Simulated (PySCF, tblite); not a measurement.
# C3H13Ge2N: geometry, infrared bands and NMR shifts

What infrared bands and NMR shifts should C3H13Ge2N (`C[C@@H]([GeH3])N[CH2][GeH3]`) show?

Computed with tblite 0.8.0 and PySCF 2.14.0, with density-fitted response routines of our own, on a single molecule in the gas phase. Atoms are numbered from 0 throughout.

## 1. The starting structure

19 atoms, charge 0, multiplicity 1; geometry from: force field or distance geometry start.

Bonds of the start (Å): C0–C1 1.50, C1–Ge2 1.95, C1–N3 1.42, N3–C4 1.40, C4–Ge5 1.95, C0–H6 1.12, C0–H7 1.12, C0–H8 1.12, C1–H9 1.12, Ge2–H10 1.56, Ge2–H11 1.57, Ge2–H12 1.55, N3–H13 1.03, C4–H14 1.12, C4–H15 1.11, Ge5–H16 1.57, Ge5–H17 1.53, Ge5–H18 1.56.

## 2. Optimising the geometry with GFN2-xTB

The job: settings as JSON, then the geometry in Å.

```
{"job": {"kind": "relax", "xc": "GFN2-xTB", "basis": "xTB"}, "charge": 0, "multiplicity": 1}
C     -1.160700     1.193100    -0.297000
C     -0.545800     0.084800     0.501300
Ge    -1.972400    -0.824100     1.474000
N      0.045900    -0.884900    -0.351300
C      1.069900    -0.459300    -1.199400
Ge     2.610300     0.296200    -0.262800
H     -2.163000     1.460000     0.130800
H     -0.571200     2.139000    -0.230500
H     -1.251300     0.887700    -1.370700
H      0.185000     0.550500     1.205100
H     -3.286700    -0.018300     1.222300
H     -2.204600    -2.210000     0.774700
H     -1.699900    -0.985100     2.987000
H     -0.527400    -1.688500    -0.629400
H      0.768000     0.277100    -1.991100
H      1.484000    -1.339200    -1.741800
H      3.617200    -0.828300     0.160900
H      2.219300     1.191400     0.911900
H      3.373600     1.167200    -1.301400
```

Run with:

```bash
$ OMP_NUM_THREADS=1 python probes_run.py task.json out
```

One launch serves the whole session: the jobs run in the order shown.

Log:

```text
step      E/eV     max force
  0    -537.57596    2.176
  1    -537.78551    1.310
  2    -537.92860    0.779
  3    -538.00385    0.729
  4    -538.06495    0.527
  5    -538.10074    0.374
  6    -538.12941    0.385
  7    -538.15087    0.335
  8    -538.17106    0.380
  9    -538.18452    0.286
 10    -538.19477    0.248
 11    -538.20272    0.243
 12    -538.20998    0.229
 13    -538.21740    0.233
 14    -538.22488    0.228
 15    -538.23151    0.227
 16    -538.23699    0.204
 17    -538.24215    0.199
 18    -538.24813    0.211
 19    -538.25461    0.227
 20    -538.25983    0.195
 21    -538.26350    0.156
 22    -538.26663    0.161
 23    -538.27001    0.193
 24    -538.27416    0.231
 25    -538.27860    0.184
 26    -538.28274    0.197
 27    -538.28672    0.184
 28    -538.29150    0.194
 29    -538.29702    0.213
 30    -538.30164    0.150
 31    -538.30481    0.136
 32    -538.30726    0.125
 33    -538.30997    0.148
 34    -538.31377    0.153
 35    -538.31775    0.206
 36    -538.32148    0.185
 37    -538.32542    0.186
 38    -538.33012    0.153
 39    -538.33384    0.138
 40    -538.33950    0.178
 41    -538.34332    0.149
 42    -538.34594    0.165
 43    -538.34738    0.172
 44    -538.35063    0.118
 45    -538.35331    0.104
 46    -538.35523    0.117
 47    -538.35705    0.118
 48    -538.35899    0.109
 49    -538.36080    0.096
 50    -538.36224    0.082
 51    -538.36336    0.078
 52    -538.36449    0.093
 53    -538.36563    0.078
 54    -538.36670    0.062
 55    -538.36719    0.046
 56    -538.36765    0.057
 57    -538.36833    0.064
 58    -538.36914    0.064
 59    -538.37012    0.074
 60    -538.37133    0.084
 61    -538.37310    0.092
 62    -538.37567    0.116
 63    -538.37865    0.128
 64    -538.38134    0.096
 65    -538.38321    0.118
 66    -538.38230    0.242
 67    -538.38605    0.126
 68    -538.38759    0.085
 69    -538.39031    0.082
 70    -538.39218    0.114
 71    -538.39440    0.136
 72    -538.39757    0.125
 73    -538.40144    0.110
 74    -538.40399    0.086
 75    -538.40569    0.087
 76    -538.40767    0.086
 77    -538.40950    0.098
 78    -538.41151    0.071
 79    -538.41348    0.075
 80    -538.41538    0.068
 81    -538.41681    0.059
 82    -538.41790    0.064
 83    -538.41866    0.051
 84    -538.41924    0.058
 85    -538.41969    0.050
 86    -538.42019    0.045
 87    -538.42048    0.041
 88    -538.42088    0.048
 89    -538.42121    0.039
 90    -538.42147    0.034
 91    -538.42165    0.033
 92    -538.42180    0.030
 93    -538.42198    0.029
 94    -538.42223    0.036
 95    -538.42254    0.043
 96    -538.42287    0.042
 97    -538.42322    0.039
 98    -538.42362    0.048
 99    -538.42407    0.054
100    -538.42459    0.060
101    -538.42526    0.072
102    -538.42608    0.091
103    -538.42702    0.086
104    -538.42796    0.071
105    -538.42868    0.052
106    -538.42912    0.039
107    -538.42948    0.042
108    -538.42988    0.056
109    -538.43043    0.062
110    -538.43099    0.058
111    -538.43161    0.071
112    -538.43251    0.071
113    -538.43370    0.102
114    -538.43481    0.161
115    -538.43626    0.117
116    -538.43731    0.079
117    -538.43855    0.068
118    -538.43918    0.073
119    -538.44066    0.079
120    -538.44150    0.081
121    -538.44217    0.071
122    -538.44243    0.080
123    -538.44284    0.044
124    -538.44311    0.039
125    -538.44351    0.036
126    -538.44384    0.056
127    -538.44464    0.084
128    -538.44560    0.091
129    -538.44672    0.072
130    -538.44730    0.042
131    -538.44756    0.043
132    -538.44780    0.041
133    -538.44810    0.052
134    -538.44841    0.058
135    -538.44869    0.037
136    -538.44889    0.027
137    -538.44903    0.032
138    -538.44916    0.028
139    -538.44926    0.027
140    -538.44936    0.022
141    -538.44947    0.025
142    -538.44961    0.028
143    -538.44976    0.031
144    -538.44992    0.028
145    -538.45012    0.029
146    -538.45034    0.038
147    -538.45055    0.033
148    -538.45069    0.027
149    -538.45077    0.019
150    -538.45083    0.018
151    -538.45089    0.021
152    -538.45095    0.024
153    -538.45101    0.026
154    -538.45106    0.021
155    -538.45110    0.017
156    -538.45114    0.014
157    -538.45116    0.012
158    -538.45118    0.012
159    -538.45121    0.013
160    -538.45125    0.013
161    -538.45129    0.014
162    -538.45133    0.013
163    -538.45136    0.009
```

The steps of the relaxation: (not every step is listed)

```
step  energy from step 0 (eV)  largest force (eV/Å)
   0                   0.0000                2.1761
   1                  -0.2096                1.3104
   2                  -0.3526                0.7787
   3                  -0.4279                0.7289
   4                  -0.4890                0.5268
   5                  -0.5248                0.3741
   6                  -0.5534                0.3845
   7                  -0.5749                0.3353
   8                  -0.5951                0.3798
  23                  -0.6940                0.1935
  38                  -0.7542                0.1531
  53                  -0.7897                0.0782
  68                  -0.8116                0.0849
  83                  -0.8427                0.0513
  98                  -0.8477                0.0480
 113                  -0.8577                0.1024
 128                  -0.8696                0.0911
 143                  -0.8738                0.0313
 158                  -0.8752                0.0116
 159                  -0.8752                0.0127
 160                  -0.8753                0.0134
 161                  -0.8753                0.0145
 162                  -0.8754                0.0129
 163                  -0.8754                0.0087
```

Close pairs (by a distance rule), those that changed most:

```
   bond  before (Å)  after (Å)  change (Å)
Ge5–H16       1.568      1.491      -0.076
Ge2–H11       1.570      1.499      -0.071
Ge2–H10       1.562      1.499      -0.063
Ge5–H18       1.556      1.497      -0.059
Ge2–H12       1.546      1.490      -0.055
  N3–C4       1.396      1.450      +0.054
 C1–Ge2       1.951      1.990      +0.038
  C0–H6       1.122      1.089      -0.033
```

The final coordinates are the input of the step that follows.

## 3. Infrared spectrum with GFN2-xTB

The job: settings as JSON, then the geometry in Å.

```
{"job": {"kind": "ir", "xc": "GFN2-xTB", "basis": "xTB"}, "charge": 0, "multiplicity": 1}
C     -1.346343     1.185123    -0.464464
C     -0.630325     0.102063     0.337654
Ge    -1.847324    -0.953698     1.505059
N      0.062351    -0.897667    -0.453840
C      1.201287    -0.420475    -1.213523
Ge     2.601402     0.371719    -0.055127
H     -1.889456     1.846918     0.208414
H     -0.641339     1.787371    -1.037774
H     -2.061237     0.734174    -1.153959
H      0.124161     0.576111     0.978894
H     -2.664352    -0.107979     2.435236
H     -2.815644    -1.731317     0.666395
H     -1.075094    -1.941195     2.311220
H     -0.606187    -1.336781    -1.084597
H      0.929310     0.298709    -2.002760
H      1.643518    -1.284515    -1.718686
H      2.774428    -0.400466     1.208967
H      2.321803     1.798792     0.307927
H      3.909237     0.382363    -0.782499
```

Log:

```text
mode    cm-1     km/mol
  1      30.3      0.50
  2      81.7      0.06
  3      99.0      0.08
  4     142.3      0.53
  5     160.9      0.78
  6     179.6      2.50
  7     211.7      0.91
  8     249.0      1.31
  9     341.4      4.01
 10     384.7     16.41
 11     457.5     31.87
 12     480.4     54.56
 13     501.9     78.42
 14     503.5     80.86
 15     592.0     50.57
 16     644.2     50.99
 17     758.8    483.34
 18     772.6    310.52
 19     794.8    215.41
 20     843.3    107.46
 21     851.1     48.12
 22     861.1     16.74
 23     865.4    150.21
 24     881.9    123.17
 25     920.5      6.55
 26    1006.2      9.73
 27    1053.0      1.74
 28    1087.3      5.69
 29    1146.0     28.07
 30    1185.5     24.38
 31    1205.4     17.50
 32    1256.5      3.26
 33    1290.4      7.23
 34    1400.8      6.43
 35    1402.7     20.42
 36    1461.9      3.18
 37    1489.3      0.67
 38    1500.5      3.14
 39    1965.5    179.07
 40    1976.4    143.44
 41    2047.4    333.71
 42    2055.1    635.85
 43    2087.7    280.86
 44    2097.5    609.89
 45    2806.9     83.35
 46    2876.8     73.02
 47    2931.4     50.05
 48    2990.8     48.21
 49    2996.2     47.25
 50    3012.2     21.85
 51    3299.3     26.44
```

Which atoms move in the most intense modes:

```
cm⁻¹  km/mol                         atoms
 759   483.3  H12 26 %, H10 24 %, H11 23 %
 773   310.5  H16 27 %, H18 26 %, H17 23 %
 795   215.4   C4 22 %, H15 20 %, H14 12 %
1966   179.1  H10 49 %, H11 37 %, H12 14 %
2047   333.7            H11 50 %, H10 41 %
2055   635.9            H18 48 %, H17 40 %
2088   280.9  H16 63 %, H12 17 %, H18 13 %
2098   609.9            H12 68 %, H16 16 %
```

## 4. Nuclear shieldings: PBE0/pcSseg-1

Settings changed since step 3:

```diff
@@ -1,2 +1,2 @@
-{"job": {"kind": "ir", "xc": "GFN2-xTB", "basis": "xTB"}, "charge": 0, "multiplicity": 1}
+{"job": {"kind": "nmr", "xc": "PBE0", "basis": "pcSseg-1"}, "charge": 0, "multiplicity": 1}
 C     -1.346343     1.185123    -0.464464
```

Method: GIAO PBE0/pcSseg-1 NMR shielding, non-relativistic, gas phase.

Log:

```text
coarse grid: 67632 points
cycle   1  E = -4329.5584164601  dE = -9.764e-01  |g| = 1.203e+00  |ddm| = 3.942e+00
cycle   2  E = -4329.5224830944  dE =  3.593e-02  |g| = 1.192e+00  |ddm| = 1.169e+00
cycle   3  E = -4329.6527215642  dE = -1.302e-01  |g| = 1.412e-01  |ddm| = 7.766e-01
cycle   4  E = -4329.6558302848  dE = -3.109e-03  |g| = 5.771e-02  |ddm| = 1.699e-01
cycle   5  E = -4329.6565852327  dE = -7.549e-04  |g| = 7.344e-03  |ddm| = 6.010e-02
cycle   6  E = -4329.6565960281  dE = -1.080e-05  |g| = 1.786e-03  |ddm| = 9.439e-03
cycle   7  E = -4329.6565966839  dE = -6.557e-07  |g| = 6.959e-04  |ddm| = 2.077e-03
final grid: 140528 points
cycle   8  E = -4329.6564657325  dE = -8.235e-08  |g| = 8.781e-04  |ddm| = 2.871e-03
cycle   9  E = -4329.6564656041  dE =  1.284e-07  |g| = 1.182e-03  |ddm| = 1.475e-03
cycle  10  E = -4329.6564658984  dE = -2.944e-07  |g| = 4.854e-05  |ddm| = 8.216e-04
cycle  11  E = -4329.6564658989  dE = -4.729e-10  |g| = 1.570e-05  |ddm| = 6.063e-05
converged SCF energy = -4329.6564658989

GIAO shielding tensors (ppm)
atom      isotropic    diamagn.    paramagn.     s11        s22        s33       span
  0 C      168.035     247.975     -79.941    143.577    173.783    186.744     43.167
  1 C      139.190     248.014    -108.825    116.428    133.787    167.354     50.926
  2 Ge    1553.081    2755.244   -1202.164   1459.817   1501.228   1698.197    238.380
  3 N      207.950     321.264    -113.314    169.718    192.382    261.749     92.031
  4 C      150.957     247.681     -96.724    118.148    144.129    190.593     72.445
  5 Ge    1585.524    2755.417   -1169.893   1496.577   1563.556   1696.438    199.861
  6 H       30.513      30.355       0.158     25.870     28.271     37.398     11.528
  7 H       29.440      31.222      -1.782     23.860     29.322     35.138     11.278
  8 H       31.077      31.275      -0.198     27.233     29.187     36.809      9.576
  9 H       28.988      33.705      -4.717     25.181     28.688     33.094      7.914
 10 H       28.088      29.203      -1.115     21.122     22.872     40.269     19.148
 11 H       28.502      29.872      -1.370     22.143     24.134     39.228     17.084
 12 H       28.245      29.483      -1.238     21.217     23.817     39.701     18.484
 13 H       31.462      35.485      -4.023     21.268     33.824     39.295     18.027
 14 H       28.341      30.968      -2.627     22.318     28.327     34.380     12.062
 15 H       28.602      29.747      -1.145     22.485     28.281     35.039     12.554
 16 H       28.221      29.457      -1.236     21.305     23.963     39.395     18.090
 17 H       27.966      29.595      -1.629     21.041     24.320     38.537     17.495
 18 H       28.322      28.561      -0.239     21.664     22.437     40.865     19.201
```

It took 43 s on 1 thread of Arm Neoverse V2, shared host; peak memory 0.95 GiB.

The references, computed at this level on geometries of the same kind, shield at (ppm): 1H TMS 31.72, 13C TMS 186.9, 15N NH3 267.7, 73Ge GeMe4 1331. Their shielding less the atom's gives the shift. The references are single molecules in the gas phase, so shifts against H2O, NH3, PH3, H3PO4 or CFCl3 are not on the usual liquid scales and can be off by tens of ppm. Atoms listed in one row are averaged.

```
        atoms                                environment  σ (ppm)  δ (ppm)
           C1                  sp3 CH bonded to Ge and N    139.2     47.7
           C4                 sp3 CH2 bonded to Ge and N    151.0     36.0
           C0                              methyl carbon    168.0     18.9
H16, H17, H18        hydrogen on a germanium bonded to C    28.17     3.55
H10, H11, H12        hydrogen on a germanium bonded to C    28.28     3.44
          H14  hydrogen on an sp3 CH2 bonded to Ge and N    28.34     3.38
          H15  hydrogen on an sp3 CH2 bonded to Ge and N    28.60     3.12
           H9   hydrogen on an sp3 CH bonded to Ge and N    28.99     2.73
   H6, H7, H8                hydrogen on a methyl carbon    30.34     1.37
          H13              hydrogen on an amine nitrogen    31.46     0.25
          Ge2                 germanium bonded to C, 3 H     1553     -222
          Ge5                 germanium bonded to C, 3 H     1586     -255
           N3                             amine nitrogen    207.9     59.8
```

The run also stored atomic charges by several schemes (e):

```
atoms  Mulliken    IAO  Hirshfeld  ESP fit
   C0     -0.19  -0.43      -0.13    -0.51
   C1     -0.42  -0.21      -0.05     0.27
  Ge2      0.30   0.47       0.29     0.12
   N3     -0.47  -0.41      -0.17    -0.71
   C4     -0.28  -0.38      -0.10    -0.04
  Ge5      0.19   0.46       0.30     0.24
```

Mayer bond orders: C0–C1 1.00, C1–Ge2 0.89, C1–N3 0.94, N3–C4 0.97, C4–Ge5 0.93.

## 5. Summary of results

| quantity | value |
| --- | --- |
| strongest single infrared mode (GFN2-xTB) | 2055 cm⁻¹, 636 km/mol |
| zero-point energy (GFN2-xTB) | 89.0 kcal/mol |
| 13C shifts against TMS (PBE0/pcSseg-1) | 47.7, 36.0, 18.9 ppm |
| 1H shifts against TMS (PBE0/pcSseg-1, means over atoms taken as alike) | 3.55, 3.44, 3.38, 3.12, 2.73, 1.37, 0.25 ppm |
| 73Ge shifts against GeMe4 (PBE0/pcSseg-1) | -222, -255 ppm |
| 15N shifts against NH3 (PBE0/pcSseg-1) | 59.8 ppm |

What this shows: Relaxing lowered the energy by 0.875 eV in 163 steps; the close pair that moved most is Ge5–H16, from 1.568 to 1.491 Å. No mode is imaginary among the 51: a minimum at this level. The strongest single mode, at 2055 cm⁻¹, moves mainly H18 and H17. GFN2-xTB is a fitted tight-binding method: band positions and strengths are rough. Its intensities can rank the bands wrongly. The most deshielded carbon is C1 (sp3 CH bonded to Ge and N), at 47.7 ppm: deshielded by the electronegative neighbour. At PBE0/pcSseg-1: The widest tensor belongs to Ge2: span 238 ppm, with a paramagnetic part of -1202 ppm. Spin-orbit coupling is left out, which matters for shieldings and couplings at and beside the heavy atoms.
